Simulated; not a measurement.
# An O vacancy in corundum Al2O3, 119 atoms, charge 0, part 2 of 4

unnamed code, PAW.

## Step 3: HSE06 on the final geometry

in.yaml reads:

```yaml
crystal:
  lattice:
    - [9.547862, 0.000000, 0.000000]
    - [-4.773931, 8.268691, 0.000000]
    - [0.000000, 0.000000, 13.013576]
  atoms:
    - { symbol: Al, position: [0.333090, 0.166456, 0.185465] }
    - { symbol: Al, position: [0.333091, 0.666429, 0.185397] }
    - { symbol: Al, position: [0.833051, 0.166719, 0.185527] }
    - { symbol: Al, position: [0.832810, 0.666112, 0.185551] }
    - { symbol: Al, position: [0.166577, 0.332938, 0.018636] }
    - { symbol: Al, position: [0.166429, 0.832916, 0.018816] }
    - { symbol: Al, position: [0.666327, 0.332978, 0.018775] }
    - { symbol: Al, position: [0.666521, 0.832905, 0.018748] }
    - { symbol: Al, position: [0.166207, 0.333099, 0.314676] }
    - { symbol: Al, position: [0.166585, 0.833371, 0.314471] }
    - { symbol: Al, position: [0.665956, 0.332547, 0.316009] }
    - { symbol: Al, position: [0.666286, 0.833555, 0.314490] }
    - { symbol: Al, position: [0.165968, 0.332653, 0.518827] }
    - { symbol: Al, position: [0.166758, 0.833052, 0.518691] }
    - { symbol: Al, position: [0.665801, 0.341925, 0.523191] }
    - { symbol: Al, position: [0.665983, 0.833087, 0.518578] }
    - { symbol: Al, position: [0.999460, 0.000100, 0.352114] }
    - { symbol: Al, position: [0.999771, 0.499759, 0.352082] }
    - { symbol: Al, position: [0.500067, 0.000509, 0.352465] }
    - { symbol: Al, position: [0.499431, 0.499837, 0.351991] }
    - { symbol: Al, position: [0.999696, 0.999654, 0.147922] }
    - { symbol: Al, position: [0.999681, 0.499743, 0.147992] }
    - { symbol: Al, position: [0.499722, 0.999804, 0.148103] }
    - { symbol: Al, position: [0.499754, 0.499549, 0.147961] }
    - { symbol: Al, position: [0.999824, 0.999975, 0.648041] }
    - { symbol: Al, position: [0.999863, 0.499203, 0.648151] }
    - { symbol: Al, position: [0.499440, 0.999200, 0.647903] }
    - { symbol: Al, position: [0.508659, 0.499024, 0.643570] }
    - { symbol: Al, position: [0.000142, 0.999805, 0.852262] }
    - { symbol: Al, position: [0.000331, 0.499513, 0.852240] }
    - { symbol: Al, position: [0.499872, 0.999425, 0.852055] }
    - { symbol: Al, position: [0.499323, 0.499175, 0.850738] }
    - { symbol: Al, position: [0.333010, 0.166149, 0.685424] }
    - { symbol: Al, position: [0.334155, 0.664263, 0.685543] }
    - { symbol: Al, position: [0.832837, 0.166114, 0.685438] }
    - { symbol: Al, position: [0.834508, 0.667421, 0.686020] }
    - { symbol: Al, position: [0.332931, 0.166234, 0.481306] }
    - { symbol: Al, position: [0.332894, 0.666060, 0.481299] }
    - { symbol: Al, position: [0.831026, 0.167386, 0.481196] }
    - { symbol: Al, position: [0.834207, 0.667730, 0.480711] }
    - { symbol: Al, position: [0.333235, 0.166312, 0.981271] }
    - { symbol: Al, position: [0.333493, 0.666274, 0.981208] }
    - { symbol: Al, position: [0.833205, 0.166312, 0.981335] }
    - { symbol: Al, position: [0.832889, 0.666038, 0.981185] }
    - { symbol: Al, position: [0.167283, 0.333290, 0.814276] }
    - { symbol: Al, position: [0.166879, 0.832690, 0.814626] }
    - { symbol: Al, position: [0.666617, 0.332648, 0.814746] }
    - { symbol: Al, position: [0.666539, 0.832996, 0.814658] }
    - { symbol: O, position: [0.152490, 0.999820, 0.250032] }
    - { symbol: O, position: [0.152610, 0.499847, 0.250086] }
    - { symbol: O, position: [0.652656, 0.000009, 0.250040] }
    - { symbol: O, position: [0.652479, 0.499507, 0.250312] }
    - { symbol: O, position: [0.333053, 0.013357, 0.083418] }
    - { symbol: O, position: [0.333197, 0.513473, 0.083356] }
    - { symbol: O, position: [0.833058, 0.013405, 0.083407] }
    - { symbol: O, position: [0.833032, 0.513395, 0.083348] }
    - { symbol: O, position: [0.999556, 0.152670, 0.250048] }
    - { symbol: O, position: [0.999794, 0.652831, 0.250094] }
    - { symbol: O, position: [0.499480, 0.152712, 0.250158] }
    - { symbol: O, position: [0.499853, 0.652778, 0.250119] }
    - { symbol: O, position: [0.346546, 0.346836, 0.249954] }
    - { symbol: O, position: [0.346843, 0.846799, 0.250083] }
    - { symbol: O, position: [0.846711, 0.347109, 0.250316] }
    - { symbol: O, position: [0.846598, 0.846696, 0.250224] }
    - { symbol: O, position: [0.180137, 0.166276, 0.083318] }
    - { symbol: O, position: [0.180178, 0.666277, 0.083327] }
    - { symbol: O, position: [0.680252, 0.166420, 0.083374] }
    - { symbol: O, position: [0.680170, 0.666254, 0.083388] }
    - { symbol: O, position: [0.179392, 0.012612, 0.583372] }
    - { symbol: O, position: [0.180061, 0.513083, 0.583359] }
    - { symbol: O, position: [0.679863, 0.013281, 0.583386] }
    - { symbol: O, position: [0.166064, 0.180059, 0.416728] }
    - { symbol: O, position: [0.166023, 0.680122, 0.416962] }
    - { symbol: O, position: [0.665521, 0.181142, 0.416905] }
    - { symbol: O, position: [0.666188, 0.679510, 0.417344] }
    - { symbol: O, position: [0.012989, 0.333106, 0.416819] }
    - { symbol: O, position: [0.013780, 0.833610, 0.416730] }
    - { symbol: O, position: [0.512692, 0.333743, 0.416917] }
    - { symbol: O, position: [0.513333, 0.832933, 0.416590] }
    - { symbol: O, position: [0.013575, 0.180063, 0.916656] }
    - { symbol: O, position: [0.013471, 0.679822, 0.916517] }
    - { symbol: O, position: [0.513612, 0.179767, 0.916784] }
    - { symbol: O, position: [0.513879, 0.679923, 0.916420] }
    - { symbol: O, position: [0.999703, 0.346551, 0.750152] }
    - { symbol: O, position: [0.000380, 0.846993, 0.750003] }
    - { symbol: O, position: [0.500517, 0.345909, 0.749820] }
    - { symbol: O, position: [0.499883, 0.846211, 0.749922] }
    - { symbol: O, position: [0.485977, 0.319201, 0.083364] }
    - { symbol: O, position: [0.486125, 0.819305, 0.083345] }
    - { symbol: O, position: [0.986080, 0.319351, 0.083390] }
    - { symbol: O, position: [0.985932, 0.819158, 0.083368] }
    - { symbol: O, position: [0.485192, 0.165781, 0.583554] }
    - { symbol: O, position: [0.486694, 0.665607, 0.582985] }
    - { symbol: O, position: [0.985264, 0.166292, 0.583422] }
    - { symbol: O, position: [0.984137, 0.665160, 0.583488] }
    - { symbol: O, position: [0.332562, 0.318419, 0.583186] }
    - { symbol: O, position: [0.333075, 0.818492, 0.583322] }
    - { symbol: O, position: [0.832386, 0.319914, 0.583749] }
    - { symbol: O, position: [0.831941, 0.817359, 0.583245] }
    - { symbol: O, position: [0.318909, 0.485903, 0.416566] }
    - { symbol: O, position: [0.319068, 0.985844, 0.416742] }
    - { symbol: O, position: [0.819265, 0.487313, 0.416904] }
    - { symbol: O, position: [0.818918, 0.986082, 0.416934] }
    - { symbol: O, position: [0.319486, 0.332696, 0.916574] }
    - { symbol: O, position: [0.319443, 0.832777, 0.916688] }
    - { symbol: O, position: [0.819550, 0.333071, 0.916613] }
    - { symbol: O, position: [0.819603, 0.833017, 0.916645] }
    - { symbol: O, position: [0.346840, 0.999285, 0.750009] }
    - { symbol: O, position: [0.347922, 0.498746, 0.749826] }
    - { symbol: O, position: [0.846895, 0.999241, 0.749774] }
    - { symbol: O, position: [0.846289, 0.499409, 0.749387] }
    - { symbol: O, position: [0.152617, 0.152292, 0.749993] }
    - { symbol: O, position: [0.152858, 0.652142, 0.749804] }
    - { symbol: O, position: [0.652681, 0.152130, 0.750166] }
    - { symbol: O, position: [0.654086, 0.652483, 0.749828] }
    - { symbol: O, position: [0.166790, 0.485878, 0.916693] }
    - { symbol: O, position: [0.166597, 0.985714, 0.916702] }
    - { symbol: O, position: [0.666288, 0.485705, 0.916422] }
    - { symbol: O, position: [0.666622, 0.985827, 0.916651] }
  symmetry: { detect: false }
kpoints:
  mp_grid: { grid: [1, 1, 1], shift: [0.25, 0.25, 0.25] }
hamiltonian:
  xc: hse06
scf:
  occupations: { method: fermi_dirac, width: 0.01 }
output:
  forces: true
  eigenvalues: true
  populations: true
  eigenstates: { kpoints: [[0.25, 0.25, 0.25]], e_range: [-6.0, 6.0], localisation: true }
```

Launch:

```console
dft run in.yaml --threads 4 --pin off --max-ram 42750MiB --runs-dir r --events-out ev --progress --plain --backend cuda --devices 0, --max-vram 37GiB
```

Standard output:

```text
Pseudopotentials: kind: paw
Functional definition: HSE06
  parameter a = 0.25
  parameter omega = 0.11/bohr
  exchange = pbe_x - a*pbe_x_sr(omega) + a*exact_x_sr(omega)
  correlation = pbe_c
Crystal: 119 atoms, lattice volume = 1027.400 Å³
Basis set: ecut = 420 eV, 20023 PW (Γ), exchange–correlation on 128×128×180 points (8 copies of the dense FFT grid, shifted against one another)
Bands: 404, of which v1, the nominal top of the filled ones, is band 285 counted from 1 (284 counted from 0)
Symmetry: 1 space group operations
k-points: 1
Non-local potential: Al, projectors of the file, l = 0: 2, l = 1: 2, l = 2: 1
Non-local potential: O, projectors of the file, l = 0: 2, l = 1: 2, l = 2: 1
PAW form: soft (Blöchl's): semilocal exchange-correlation on the pseudo side does not see the compensation charge
PAW frozen core: Al, regenerated for the run's functional, and the local potential with it (the file was generated under x = pbe(κ = 0.804, μ = 0.2195149727645171), c = pbe(β = 0.06672455060314922))
PAW frozen core: O, regenerated for the run's functional, and the local potential with it (the file was generated under x = pbe(κ = 0.804, μ = 0.2195149727645171), c = pbe(β = 0.06672455060314922))
PAW one-centre angular grid: Al, 110 points (default); XC on 64 Gauss nodes
PAW one-centre angular grid: O, 110 points (default); XC on 96 Gauss nodes
Initial density: superposition of atomic densities (neutral atoms: chi_scale 0, normalization atom), corrected by the library's trained network
Initial wavefunctions: pseudopotential atomic-orbital guess
Functional: x = pbe(κ = 0.804, μ = 0.2195149727645171), c = pbe(β = 0.06672455060314922), warm-up for x = pbe(κ = 0.804, μ = 0.2195149727645171) + 0.25 (exact − pbe) at short range (hse, ω = 0.20786987370883472 Å⁻¹), c = pbe(β = 0.06672455060314922); HSE06 as pw.x's `hse` composes it (authors' and Libxc's form: `xc: wpbeh`)
SCF iter   1: F=—  HF=-66263.394716 eV  |F-HF|=—  |Δ(HF+E_count)|=         —  Δρ=2.19e-3  dr2=7.32e-2  ethr=1.77e-3  ⟨swp⟩=17.0  Hψ=2440  notcnv=0
preconditioner: auto → none  [insulator: Δε(μ)=4.527 eV  Ē_g=17.388 eV  σ=0.010 eV  W_gap=1.00  n_scr=250 (ndim 8)  ℏωp=27.7 eV  f_vac=0.000  D(μ)=0.00/eV (n_scr^D=0)]
SCF iter   2: F=—  HF=-66263.420445 eV  |F-HF|=—  |Δ(HF+E_count)|=   2.57e-2  Δρ=1.08e-3  dr2=1.59e-2  ethr=1.28e-5  ⟨swp⟩=10.0  Hψ=1505  notcnv=0  defer=12
iter 3 solved again at ethr=2.05e-7 eV; its pass at ethr=2.79e-6 eV (dr2=1.17e-3 eV) is discarded
SCF iter   3: F=-66263.422788 eV  HF=-66263.423403 eV  |F-HF|=6.15e-4  |Δ(HF+E_count)|=   2.96e-3  Δρ=2.80e-4  dr2=1.13e-3  ethr=2.05e-7  ⟨swp⟩=6.0  Hψ=2129  notcnv=0  defer=5
SCF 1 stopped early in 3 iterations: F = -66263.422788 eV  dr2 = 1.13e-3
Initial density: handed on by an earlier stage of this run
Initial wavefunctions: those handed on with the density
Functional: x = pbe(κ = 0.804, μ = 0.2195149727645171) + 0.25 (exact − pbe) at short range (hse, ω = 0.20786987370883472 Å⁻¹), c = pbe(β = 0.06672455060314922); HSE06 as pw.x's `hse` composes it (authors' and Libxc's form: `xc: wpbeh`)
Exchange kernel: α = 0.2500, screened, ω = 0.2079 Å⁻¹, Wigner–Seitz truncation, v(0) = 896.8962 eV·Å³, q-mesh 1×1×1, nearest image of the exchange supercell L = 9.55 Å, pair-density grid 48×48×64, without the augmentation charges, whose exchange is taken in its separable form (sized by the pseudopotential files, 60×60×90 at the most)
Frozen-core exchange: fock
SCF iter   1: F=—  HF=-66280.064034 eV  |F-HF|=—  |Δ(HF+E_count)|=         —  Δρ=7.48e-3  dr2=3.12e-1  ethr=1.98e-6  ⟨swp⟩=15.0  Hψ=2180  notcnv=0
preconditioner: auto → none  [insulator: Δε(μ)=5.624 eV  Ē_g=19.934 eV  σ=0.010 eV  W_gap=1.00  n_scr=250 (ndim 8)  ℏωp=27.7 eV  f_vac=0.000  D(μ)=0.00/eV (n_scr^D=0)]
SCF iter   2: F=—  HF=-66279.944362 eV  |F-HF|=—  |Δ(HF+E_count)|=   1.20e-1  Δρ=3.91e-3  dr2=6.60e-2  ethr=1.98e-6  ⟨swp⟩=6.0  Hψ=1504  notcnv=0
SCF iter   3: F=—  HF=-66280.108140 eV  |F-HF|=—  |Δ(HF+E_count)|=   1.64e-1  Δρ=1.47e-3  dr2=2.34e-2  ethr=1.98e-6  ⟨swp⟩=6.0  Hψ=1391  notcnv=0
SCF iter   4: F=—  HF=-66280.101156 eV  |F-HF|=—  |Δ(HF+E_count)|=   6.98e-3  Δρ=4.41e-4  dr2=2.22e-3  ethr=1.98e-6  ⟨swp⟩=5.0  Hψ=1345  notcnv=0
SCF iter   5: F=—  HF=-66280.100561 eV  |F-HF|=—  |Δ(HF+E_count)|=   5.96e-4  Δρ=7.17e-5  dr2=1.84e-4  ethr=2.86e-7  ⟨swp⟩=3.0  Hψ=898  notcnv=0
SCF iter   6: F=—  HF=-66280.102008 eV  |F-HF|=—  |Δ(HF+E_count)|=   1.45e-3  Δρ=1.25e-4  dr2=1.46e-4  ethr=5.32e-9  ⟨swp⟩=7.0  Hψ=1522  notcnv=0
SCF iter   7: F=-66280.101959 eV  HF=-66280.101966 eV  |F-HF|=7.04e-6  |Δ(HF+E_count)|=   4.22e-5  Δρ=2.62e-5  dr2=1.04e-5  ethr=5.32e-9  ⟨swp⟩=4.0  Hψ=1185  notcnv=0
SCF 2 stopped early in 7 iterations: F = -66280.101959 eV  dr2 = 1.04e-5
  Residual-converged pass: ⟨swp⟩=3.0  Hψ=875  notcnv=0  max |occ|·‖R‖ = 4.9e-6 eV (tolerance 6.7e-6 eV)  dr2=1.04e-5  dr2_onsite=3.54e-7  max |Δocc| = 0.0e0
hybrid outer 1: dexx = +1.898e-1 eV, tail = 2.00e-4 eV
SCF iter   1: F=—  HF=-66280.101139 eV  |F-HF|=—  |Δ(HF+E_count)|=         —  Δρ=3.91e-5  dr2=9.14e-6  ethr=1.75e-7  ⟨swp⟩=18.0  Hψ=1296  notcnv=0
preconditioner: auto → none  [insulator: Δε(μ)=5.691 eV  Ē_g=19.924 eV  σ=0.010 eV  W_gap=1.00  n_scr=250 (ndim 8)  ℏωp=27.7 eV  f_vac=0.000  D(μ)=0.00/eV (n_scr^D=0)]
SCF iter   2: F=—  HF=-66280.101138 eV  |F-HF|=—  |Δ(HF+E_count)|=   6.74e-7  Δρ=1.20e-5  dr2=4.50e-7  ethr=1.29e-9  ⟨swp⟩=3.0  Hψ=970  notcnv=0
SCF iter   3: F=—  HF=-66280.101140 eV  |F-HF|=—  |Δ(HF+E_count)|=   1.86e-6  Δρ=6.47e-6  dr2=3.01e-7  ethr=4.70e-11  ⟨swp⟩=9.0  Hψ=1529  notcnv=0  defer=10
SCF iter   4: F=—  HF=-66280.101140 eV  |F-HF|=—  |Δ(HF+E_count)|=   7.01e-8  Δρ=2.32e-6  dr2=4.94e-8  ethr=4.70e-11  ⟨swp⟩=7.0  Hψ=938  notcnv=0
SCF iter   5: F=-66280.101140 eV  HF=-66280.101140 eV  |F-HF|=5.82e-10  |Δ(HF+E_count)|=   1.15e-8  Δρ=4.15e-7  dr2=1.54e-9  ethr=7.21e-12  ⟨swp⟩=6.0  Hψ=837  notcnv=0
SCF 3 converged in 5 iterations: F = -66280.101140 eV  dr2 = 1.54e-9
  Residual-converged pass: ⟨swp⟩=2.0  Hψ=689  notcnv=0  max |occ|·‖R‖ = 1.2e-6 eV (tolerance 3.4e-6 eV)  dr2=1.43e-9  dr2_onsite=6.97e-11  max |Δocc| = 0.0e0
[... from here the SCF cycle lines were not kept, up to the last twenty ...]
hybrid outer 2: dexx = +1.849e-6 eV, tail = 3.17e-8 eV, Δε = 7.15e-4 eV (about 9.29e-6 eV left of the loop's levels), ΔF = 2.28e-3 eV/Å (tail 1.44e-4)
NSCF: frozen V_eff on 1 k-points
hybrid SCF converged: 2 outer / 12 inner (+3 warm-up), last move |dexx| = 1.85e-6 eV, tail = 3.17e-8 eV
Stability not checked: this state was not tested for a lower state beside it, because the functional holds exact exchange (a hybrid, or Hartree-Fock), whose exchange loop this test does not read (fock_operator; see scf.lower_state_search)
Free energy (F): -66280.101140 eV
Harris-Foulkes:  -66280.101140 eV  (|F-HF|=5.82e-10)
Internal energy: -66280.101140 eV  (E = F + TS)
E sigma→0 (E₀):  -66280.101140 eV
Fermi energy:    12.116707 eV
--- Per-component energies (eV) ---
  E_band       = -299.628961
  E_kinetic    = 14083.311158
  E_local      = -23918.715164  (includes V_loc(G=0)·N_el)
  E_nonlocal   = 3745.869797
  E_hartree    = 8943.807183
  E_xc         = -5870.618044
  E_vxc        = -6607.438153  (∫ρ·V_xc dr)
  E_exx        = -1613.671629  (= α·E_x^exact, valence–valence)
  E_paw        = -33520.986290  (= ΣΔE_a)
  E_vpaw       = -2263.109372  (= ΣTr[D̂ρ^β])
  E_aug_tail   = 0.178063  (compensation charges beyond the density's cutoff)
  E_ewald      = -28125.230651
  E_core_change = -4.045558  (= ΣΔE_core)
  E_smearing   = -0.000000  (= −TS)
  E_closure    = -0.000005  (closes the sum)
  Σ components = -66280.101140   (vs F -66280.101140, Δ=0.00e0)
--- Forces (eV/Å), atoms counted from 1 ---
  atom   1  Al    -0.00053232     0.00001434    -0.03483443
  atom   2  Al    -0.00120408     0.00063813    -0.03561831
[... 12 atoms left out ...]
  atom  15  Al     0.05048176    -0.12882865    -0.10115891
[... 12 atoms left out ...]
  atom  28  Al    -0.13530308    -0.01993937     0.10085295
[... 7 atoms left out ...]
  atom  36  Al     0.04768520     0.07599017     0.05646284
[... 3 atoms left out ...]
  atom  40  Al     0.04101892     0.08108881    -0.05565621
[... 33 atoms left out ...]
  atom  74  O      0.02466297    -0.03432343    -0.03044179
  atom  75  O      0.02011208    -0.01455020     0.01055828
[... 19 atoms left out ...]
  atom  95  O     -0.03587094    -0.01185915    -0.00301683
[... 3 atoms left out ...]
  atom  99  O      0.00759589    -0.03766453     0.00179739
[... 2 atoms left out ...]
  atom 102  O     -0.02121147     0.02595965     0.04878539
[... 6 atoms left out ...]
  atom 109  O     -0.04257180     0.00421493     0.03089519
[... 5 atoms left out ...]
  atom 115  O      0.03292150    -0.00501306    -0.04792102
[... 4 atoms left out ...]
  max |Σ_I F_I| component: 5.97e-5 eV/Å
--- Band table (eV) ---
  k-point 0: bands = [... 273 lower levels ..., "5.9214", "5.9341", "5.9458", "5.9659", "6.0205", "6.0446", "6.0738", "6.1075", "6.1193", "6.1399", "6.2192", "9.2712", "14.9622", "15.0897", "15.5074", "15.7486", "16.3042", "16.3599", "16.4699", "16.8427", "17.0158", "17.1986", "17.5905", "17.6155", ... 107 higher levels ...]
--- Löwdin populations: 119 sites ---
  site symbol       q [e]
     0     Al      1.6614
     1     Al      1.6614
[... 12 atoms left out ...]
    14     Al      1.9189
[... 12 atoms left out ...]
    27     Al      1.9185
[... 7 atoms left out ...]
    35     Al      1.7885
[... 3 atoms left out ...]
    39     Al      1.7883
[... 34 atoms left out ...]
    74      O      6.8280
[... 19 atoms left out ...]
    94      O      6.8259
[... 3 atoms left out ...]
    98      O      6.8259
[... 2 atoms left out ...]
   101      O      6.8260
[... 12 atoms left out ...]
   114      O      6.8260
[... 4 atoms left out ...]
  spilling = 0.008345 (of n_electrons = 570.000000)
```

Wall time 40 s (1 × NVIDIA H100 80GB HBM3 with 4 threads of AMD EPYC 7R13, shared host); peak host memory 3.3 GiB.

Top filled level 9.271 eV, lowest empty level 14.962 eV: 5.69 eV apart at the single k point (¼, ¼, ¼).

Frontier states and how far they spread:

```csv
level (eV),spin,filling,atoms sharing it,main element,its share,largest atom
0.00,both,2.00,8.8,Al,0.64,Al15 (0.21)
5.69,both,0.00,24.0,Al,0.51,Al15 (0.11)
5.82,both,0.00,10.7,Al,0.60,Al28 (0.21)
6.24,both,0.00,33.4,O,0.55,–
```

The largest force by HSE06 is 0.17 eV/Å, on Al15: the geometry is not this level's minimum.

(Continued in part 3 of 4.)
